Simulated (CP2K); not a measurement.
# revPBE-D3(BJ)/TZV2P-MOLOPT-PBE-GTH (core potential) run of CH6BNO2 (SMILES OBNCO)

Aim: the energy change on altering one bond length of CH6BNO2 at revPBE-D3(BJ)/TZV2P-MOLOPT-PBE-GTH (core potential), from 2 runs. 

The calculation is run with CP2K 2026.2.

**1. The system as given**

CH6BNO2 has 11 atoms, charge 0, and is taken as a singlet. As SMILES, `OBNCO`. The shape is that of a PBE0-D4/def2-TZVP optimisation. This is a higher conformer, about 10 kJ/mol above the lowest found by a separate search.

Bond lengths: O1–B2 1.362 Å, B2–N3 1.416 Å, N3–C4 1.423 Å, C4–O5 1.424 Å, O1–H6 0.965 Å, B2–H7 1.197 Å, N3–H8 1.004 Å, C4–H9 1.100 Å, C4–H10 1.096 Å, O5–H11 0.962 Å. Some angles: O1–B2–N3 121.8°, B2–N3–C4 124.5°, N3–C4–O5 109.1°, O1–B2–H7 118.8°, N3–B2–H7 119.3°, B2–O1–H6 111.4°, B2–N3–H8 119.6°, C4–N3–H8 115.8°, N3–C4–H9 110.6°, N3–C4–H10 109.5°.

**2. A single-point energy at revPBE-D3(BJ)/TZV2P-MOLOPT-PBE-GTH (core potential)**

The input, job.inp:

```
&GLOBAL
  PROJECT_NAME job
  RUN_TYPE ENERGY
  PRINT_LEVEL MEDIUM
&END GLOBAL

&FORCE_EVAL
  METHOD QUICKSTEP
  &DFT
    BASIS_SET_FILE_NAME BASIS_MOLOPT_UZH
    POTENTIAL_FILE_NAME POTENTIAL_UZH
    CHARGE 0
    MULTIPLICITY 1
    &QS
      METHOD GPW
      EPS_DEFAULT 1.0E-10
    &END QS
    &MGRID
      CUTOFF 400
      REL_CUTOFF 50
      NGRIDS 4
    &END MGRID
    &POISSON
      PERIODIC NONE
      POISSON_SOLVER MULTIPOLE
    &END POISSON
    &SCF
      SCF_GUESS ATOMIC
      EPS_SCF 1.0E-06
      MAX_SCF 100
      ADDED_MOS 3
      &DIAGONALIZATION
        ALGORITHM STANDARD
      &END DIAGONALIZATION
      &MIXING
        METHOD BROYDEN_MIXING
        ALPHA 0.3
        NBUFFER 8
      &END MIXING
    &END SCF
    &XC
      &XC_FUNCTIONAL
        &PBE
          PARAMETRIZATION REVPBE
        &END PBE
      &END XC_FUNCTIONAL
      &VDW_POTENTIAL
        POTENTIAL_TYPE PAIR_POTENTIAL
        &PAIR_POTENTIAL
          TYPE DFTD3(BJ)
          PARAMETER_FILE_NAME dftd3.dat
          REFERENCE_FUNCTIONAL revPBE
          R_CUTOFF 15
        &END PAIR_POTENTIAL
      &END VDW_POTENTIAL
    &END XC
    &PRINT
      &MOMENTS
        PERIODIC F
        REFERENCE COM
        MAX_MOMENT 1
      &END MOMENTS
      &MO ON
        ENERGIES T
        OCCUPATION_NUMBERS T
        NDIGITS 6
        &EACH
          QS_SCF 0
        &END EACH
        ADD_LAST NUMERIC
      &END MO
      &HIRSHFELD OFF
      &END HIRSHFELD
    &END PRINT
  &END DFT
  &SUBSYS
    &CELL
      ABC [angstrom] 8.9 10.8 11.8
      PERIODIC NONE
    &END CELL
    &COORD
      UNIT bohr
      O     -0.6903170     3.5286856     0.9902165
      B     -0.2853486     1.4669944     2.4768640
      N      0.0780457    -0.9722641     1.4392154
      C     -0.1407846    -1.5629925    -1.1740868
      O      1.5750867    -0.0309915    -2.5711614
      H     -0.2757110     3.1836216    -0.7507882
      H     -0.2560579     1.7308002     4.7235594
      H      0.6500658    -2.3918264     2.5602010
      H     -2.0707619    -1.1886377    -1.8487191
      H      0.2685301    -3.5715824    -1.4637819
      H      1.2712188    -0.2995216    -4.3429686
    &END COORD
    &TOPOLOGY
      &CENTER_COORDINATES
      &END CENTER_COORDINATES
    &END TOPOLOGY
    &KIND O
      BASIS_SET TZV2P-MOLOPT-PBE-GTH-q6
      POTENTIAL GTH-PBE-q6
    &END KIND
    &KIND B
      BASIS_SET TZV2P-MOLOPT-PBE-GTH-q3
      POTENTIAL GTH-PBE-q3
    &END KIND
    &KIND N
      BASIS_SET TZV2P-MOLOPT-PBE-GTH-q5
      POTENTIAL GTH-PBE-q5
    &END KIND
    &KIND C
      BASIS_SET TZV2P-MOLOPT-PBE-GTH-q4
      POTENTIAL GTH-PBE-q4
    &END KIND
    &KIND H
      BASIS_SET TZV2P-MOLOPT-PBE-GTH-q1
      POTENTIAL GTH-PBE-q1
    &END KIND
  &END SUBSYS
&END FORCE_EVAL
```

The run is started by

```
OMP_NUM_THREADS=1 cp2k.psmp job.inp > job.out
```

Standard output:

```text
CP2K| version string:                                       CP2K version 2026.2
 CP2K| Input file name                                                   job.inp

 GLOBAL| Basis set file name                                    BASIS_MOLOPT_UZH
 GLOBAL| Potential file name                                       POTENTIAL_UZH
 GLOBAL| Coordinate file name                                      __STD_INPUT__
 GLOBAL| Method name                                                        CP2K
 GLOBAL| Project name                                                        job
 GLOBAL| Run type                                                         ENERGY
 GLOBAL| FFT library                                                       FFTW3
 GLOBAL| Diagonalization library                                       ScaLAPACK
 GLOBAL| Global print level                                               MEDIUM
 GLOBAL| Total number of message passing processes                             1
 GLOBAL| Number of threads for this process                                    1
 GLOBAL| CPU model name                                                  UNKNOWN

 CELL| Volume [angstrom^3]:                                          1134.216000
 CELL| Vector a [angstrom]:       8.900     0.000     0.000   |a| =     8.900000
 CELL| Vector b [angstrom]:       0.000    10.800     0.000   |b| =    10.800000
 CELL| Vector c [angstrom]:       0.000     0.000    11.800   |c| =    11.800000
 CELL| Angle (b,c), alpha [degree]:                                    90.000000
 CELL| Angle (a,c), beta  [degree]:                                    90.000000
 CELL| Angle (a,b), gamma [degree]:                                    90.000000
 CELL| Numerically orthorhombic:                                             YES
 CELL| Periodicity                                                          NONE

 GENERATE|  Preliminary Number of Bonds generated:                             0
 GENERATE|  Achieved consistency in connectivity generation.

 PW_GRID| Information for grid number                                          1
 PW_GRID| Cutoff [a.u.]                                                     22.9
 PW_GRID| spherical cutoff:                                                   NO
 PW_GRID|   Bounds   1              0      49                Points:          50
 PW_GRID|   Bounds   2              0      49                Points:          50
 PW_GRID|   Bounds   3              0      49                Points:          50
 PW_GRID| Volume element (a.u.^3)  0.6123E-01     Volume (a.u.^3)      7654.0691
 PW_GRID| Grid span                                                    HALFSPACE

 DFT| Spin restricted Kohn-Sham (RKS) calculation                            RKS
 DFT| Multiplicity                                                             1
 DFT| Number of spin states                                                    1
 DFT| Charge                                                                   0
 DFT| Self-interaction correction (SIC)                                       NO
 DFT| Cutoffs: density                                              1.000000E-10
 DFT|          gradient                                             1.000000E-10
 DFT|          tau                                                  1.000000E-10
 DFT|          cutoff_smoothing_range                               0.000000E+00
 DFT| XC density smoothing                                                  NONE
 DFT| XC derivatives                                                          PW

 FUNCTIONAL| PBE:

 vdW POTENTIAL|                                                   Pair Potential
 vdW POTENTIAL|          DFT-D3 (Version 3.1)
 vdW POTENTIAL|          Potential Form: S. Grimme et al, JCP 132: 154104 (2010)
 vdW POTENTIAL|          BJ Damping: S. Grimme et al, JCC 32: 1456 (2011)
 vdW POTENTIAL|          Cutoff Radius [Bohr]:                             28.35
 vdW POTENTIAL|          s6 Scaling Factor:                               1.0000
 vdW POTENTIAL|          a1 Damping Factor:                               0.5238
 vdW POTENTIAL|          s8 Scaling Factor:                               2.3550
 vdW POTENTIAL|          a2 Damping Factor:                               3.5016
 vdW POTENTIAL|          Cutoff for CN calculation:                   0.1000E-05

 QS| Method:                                                                 GPW
 QS| Density plane wave grid type                        NON-SPHERICAL FULLSPACE
 QS| Number of grid levels:                                                    4
 QS| Density cutoff [a.u.]:                                                200.0
 QS| Multi grid cutoff [a.u.]: 1) grid level                               200.0
 QS|                           2) grid level                                66.7
 QS|                           3) grid level                                22.2
 QS|                           4) grid level                                 7.4
 QS| Grid level progression factor:                                          3.0
 QS| Relative density cutoff [a.u.]:                                        25.0
 QS| Interaction thresholds: eps_pgf_orb:                                1.0E-05
 QS|                         eps_filter_matrix:                          0.0E+00
 QS|                         eps_core_charge:                            1.0E-12
 QS|                         eps_rho_gspace:                             1.0E-10
 QS|                         eps_rho_rspace:                             1.0E-10
 QS|                         eps_gvg_rspace:                             1.0E-05
 QS|                         eps_ppl:                                    1.0E-02
[... 178 lines left out ...]
  Step     Update method      Time    Convergence         Total energy    Change
[... 1 line left out ...]
  Decoupling Energy:                                              -0.0000119884
[... 1 line left out ...]
  Decoupling Energy:                                               0.0000005635
[... 1 line left out ...]
  Decoupling Energy:                                               0.0000471724
[... 1 line left out ...]
  Decoupling Energy:                                               0.0001437443
[... 1 line left out ...]
  Decoupling Energy:                                               0.0002004662
[... 1 line left out ...]
  Decoupling Energy:                                               0.0002550636
[... 1 line left out ...]
  Decoupling Energy:                                               0.0003152868
[... 1 line left out ...]
  Decoupling Energy:                                               0.0003690562
[... 1 line left out ...]
  Decoupling Energy:                                               0.0003950004
[... 1 line left out ...]
  Decoupling Energy:                                               0.0004039732
[... 1 line left out ...]
  Decoupling Energy:                                               0.0004057622
[... 1 line left out ...]
  Decoupling Energy:                                               0.0004041951
[... 1 line left out ...]
  Decoupling Energy:                                               0.0004030122
[... 1 line left out ...]
  Decoupling Energy:                                               0.0004026701
[... 1 line left out ...]
  Decoupling Energy:                                               0.0004025667
[... 1 line left out ...]
  Decoupling Energy:                                               0.0004024922
[... 1 line left out ...]
  Decoupling Energy:                                               0.0004024262
[... 1 line left out ...]
  Decoupling Energy:                                               0.0004022973
[... 1 line left out ...]
  Decoupling Energy:                                               0.0004022159
[... 1 line left out ...]
  Decoupling Energy:                                               0.0004021313
[... 1 line left out ...]
  Decoupling Energy:                                               0.0004020830
[... 1 line left out ...]
  Decoupling Energy:                                               0.0004020605
[... 1 line left out ...]
  Decoupling Energy:                                               0.0004020502
[... 1 line left out ...]
  Decoupling Energy:                                               0.0004020449
[... 1 line left out ...]
  Decoupling Energy:                                               0.0004020421
[... 1 line left out ...]
  Decoupling Energy:                                               0.0004020410
[... 2 lines left out ...]
  *** SCF run converged in    26 steps ***

  Electronic density on regular grids:        -29.9999999990        0.0000000010
  Core density on regular grids:               29.9999999982       -0.0000000018
  Total charge density on r-space grids:       -0.0000000009
  Total charge density g-space grids:          -0.0000000009

  Overlap energy of the core charge distribution:               0.00000372793811
  Self energy of the core charge distribution:               -135.75478445900495
  Core Hamiltonian energy:                                     40.66314239534302
  Hartree energy:                                              55.57269755528849
  Exchange-correlation energy:                                -14.69841080296388
  Dispersion energy:                                           -0.01820399810925

  Total energy:                                               -54.23555558150848

 MO| EIGENVALUES AND OCCUPATION NUMBERS
 MO|
 MO|  Index      Eigenvalue [a.u.]        Eigenvalue [eV]             Occupation
 MO|      1              -0.964474             -26.244671               2.000000
 MO|      2              -0.921598             -25.077968               2.000000
 MO|      3              -0.814900             -22.174569               2.000000
[... 14 lines of this table left out ...]
 MO|     18               0.032239               0.877258               0.000000
 MO| Sum:                                                              30.000000
 MO| E(Fermi):           -0.226136 a.u.         -6.153467 eV
 MO| Band gap:            0.220861 a.u.          6.009947 eV

 !-----------------------------------------------------------------------------!
                     Mulliken Population Analysis

 #  Atom  Element  Kind  Atomic population                           Net charge
       1     O        1          6.402275                             -0.402275
       2     B        2          2.388137                              0.611863
       3     N        3          5.414382                             -0.414382
[... 7 lines of this table left out ...]
      11     H        5          0.954819                              0.045181
 # Total charge                             30.000000                 -0.000000

 !-----------------------------------------------------------------------------!

 ELECTRIC/MAGNETIC MOMENTS
  Reference Point [Bohr]              8.79143809     10.71842528     11.04468297
  Charges
    Electronic=    -30.00000000    Core=    30.00000000    Total=    -0.00000000
  Dipoles are based on the traditional operator.
  Dipole moment [Debye]
    X= -0.2378025E+00 Y= -0.2994134E+01 Z= -0.2330354E+01  Total=      3.8015702

 ENERGY| Total FORCE_EVAL ( QS ) energy [hartree]            -54.235555581508478

 MEMORY| Estimated peak process memory [MiB]                                1511

 -------------------------------------------------------------------------------
 ----                             MULTIGRID INFO                            ----
 -------------------------------------------------------------------------------
 count for grid        1:          93982          cutoff [a.u.]          200.00
 count for grid        2:          48474          cutoff [a.u.]           66.67
 count for grid        3:          27354          cutoff [a.u.]           22.22
 count for grid        4:           8868          cutoff [a.u.]            7.41
 total gridlevel count  :         178678

 -------------------------------------------------------------------------------
 -                                                                             -
 -                                T I M I N G                                  -
 -                                                                             -
 -------------------------------------------------------------------------------
 SUBROUTINE                       CALLS  ASD         SELF TIME        TOTAL TIME
                                MAXIMUM       AVERAGE  MAXIMUM  AVERAGE  MAXIMUM
 CP2K                                 1  1.0    0.129    0.129   49.889   49.889
 qs_energies                          1  2.0    0.000    0.000   49.098   49.098
 scf_env_do_scf                       1  3.0    0.000    0.000   48.324   48.324
 scf_env_do_scf_inner_loop           26  4.0    0.002    0.002   48.324   48.324
 qs_ks_update_qs_env                 26  5.0    0.000    0.000   35.225   35.225
 rebuild_ks_matrix                   26  6.0    0.000    0.000   35.222   35.222
 qs_ks_build_kohn_sham_matrix        26  7.0    0.003    0.003   35.222   35.222
 qs_vxc_create                       26  8.0    0.000    0.000   26.419   26.419
 xc_vxc_pw_create                    26  9.0    0.252    0.252   26.418   26.418
 fft_wrap_pw1pw2                    473 10.1    0.007    0.007   25.129   25.129
 fft_wrap_pw1pw2_200                314 11.4    2.942    2.942   24.526   24.526
 xc_rho_set_and_dset_create          26 10.0    0.175    0.175   16.308   16.308
 fft3d_s                            474 12.1   13.543   13.543   13.554   13.554
 xc_pw_derive                       156 11.0    0.001    0.001   13.363   13.363
 xc_functional_eval                  26 11.0    0.000    0.000   10.545   10.545
 -------------------------------------------------------------------------------

 -------------------------------------------------------------------------------
```

Run time: 50 s. Hardware: 1 thread of Arm Neoverse V1, shared host; peak memory 1.5 GiB.

(Continued in part 2 of 2.)
